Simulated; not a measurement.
# YScO2: the cost of one run

Method: DFT PBE, scalar-relativistic, plane waves, PAW.

1 further run of the same task is left out (set aside as unsound or not needed).

### 1 The starting structure

The structure is hexagonal, space group P6mm (No. 183). Conventional cell: a = 3.669 Å, b = 3.669 Å, c = 5.788 Å, α = 90.00°, β = 90.00°, γ = 120.00°. Y (site symmetry 6mm) has 6 O at 2.48 Å and 1 Sc at 2.48 Å as nearest neighbours. Sc (site symmetry 6mm) is surrounded by 6 O at 2.43 Å and 1 Y at 2.48 Å. O (site symmetry 3m) has 3 O at 2.12 Å and 3 Sc at 2.43 Å and 3 Y at 2.48 Å as nearest neighbours.

Structure file:

```cif
data_structure
_symmetry_space_group_name_H-M 'P 1'
_symmetry_Int_Tables_number 1
_cell_length_a 3.6693
_cell_length_b 3.6693
_cell_length_c 5.7885
_cell_angle_alpha 90.000
_cell_angle_beta 90.000
_cell_angle_gamma 120.000
_cell_volume 67.49
loop_
_atom_site_label
_atom_site_type_symbol
_atom_site_fract_x
_atom_site_fract_y
_atom_site_fract_z
_atom_site_occupancy
Y1 Y 0.00000 0.00000 0.60690 1
Sc1 Sc 0.00000 0.00000 0.17801 1
O1 O 0.33333 0.66667 0.38334 1
O2 O 0.66667 0.33333 0.38334 1
```

The cell was relaxed beforehand at this level, from a generated guess; it is a trial structure. At a tolerance of 0.05 Å it has space group P6mm (No. 183); it has 16.87 Å³/atom, an uncorrected energy of -1.34 eV/atom over the elements.

### 2 Static run: bands, density of states and charges

The input, input.yaml:

```yaml
crystal:
  lattice:
    - [3.6692546324, 0.0, 0.0]
    - [-1.8346273162, 3.1776677246, 0.0]
    - [0.0, 0.0, 5.7884965583]
  atoms:
    - { symbol: "Y", position: [0.0, 0.0, 0.6068961461] }
    - { symbol: Sc, position: [0.0, 0.0, 0.1780096104] }
    - { symbol: O, position: [0.3333333333, 0.6666666667, 0.3833440068] }
    - { symbol: O, position: [0.6666666667, 0.3333333333, 0.3833440068] }
basis:
  ecutwfc: 420
kpoints:
  mp_grid: { grid: [12, 12, 8] }
  band_path:
    path:
      - [[0.0, 0.0, 0.0], [0.5, 0.0, 0.0], [0.33333333, 0.33333333, 0.0], [0.0, 0.0, 0.0], [0.0, 0.0, 0.5], [0.5, 0.0, 0.5], [0.33333333, 0.33333333, 0.5], [0.0, 0.0, 0.5]]
      - [[0.5, 0.0, 0.5], [0.5, 0.0, 0.0]]
      - [[0.33333333, 0.33333333, 0.5], [0.33333333, 0.33333333, 0.0]]
    npoints: 14
hamiltonian:
  xc: pbe
scf:
  occupations: { method: gaussian, width: 0.1 }
  n_extra_bands: 10
output:
  forces: true
  stress: true
  eigenvalues: true
  populations: true
  dos: { projected: true, de: 0.02, nscf_kmesh: { grid: [15, 15, 10] } }
  bader: true
  write_density: true
  write_potential: true
  elf: true
  volumetric_format: npy
```

On the command line:

```sh
> dft run input.yaml --threads 1 --pin off --max-ram 2560MiB --backend cpu --events-out ev --progress --plain --runs-dir out
```

What time and memory should one allow on 1 thread of Intel Xeon 6975P-C (Granite Rapids), shared host?

About 43 s, with a peak of 0.53 GiB.
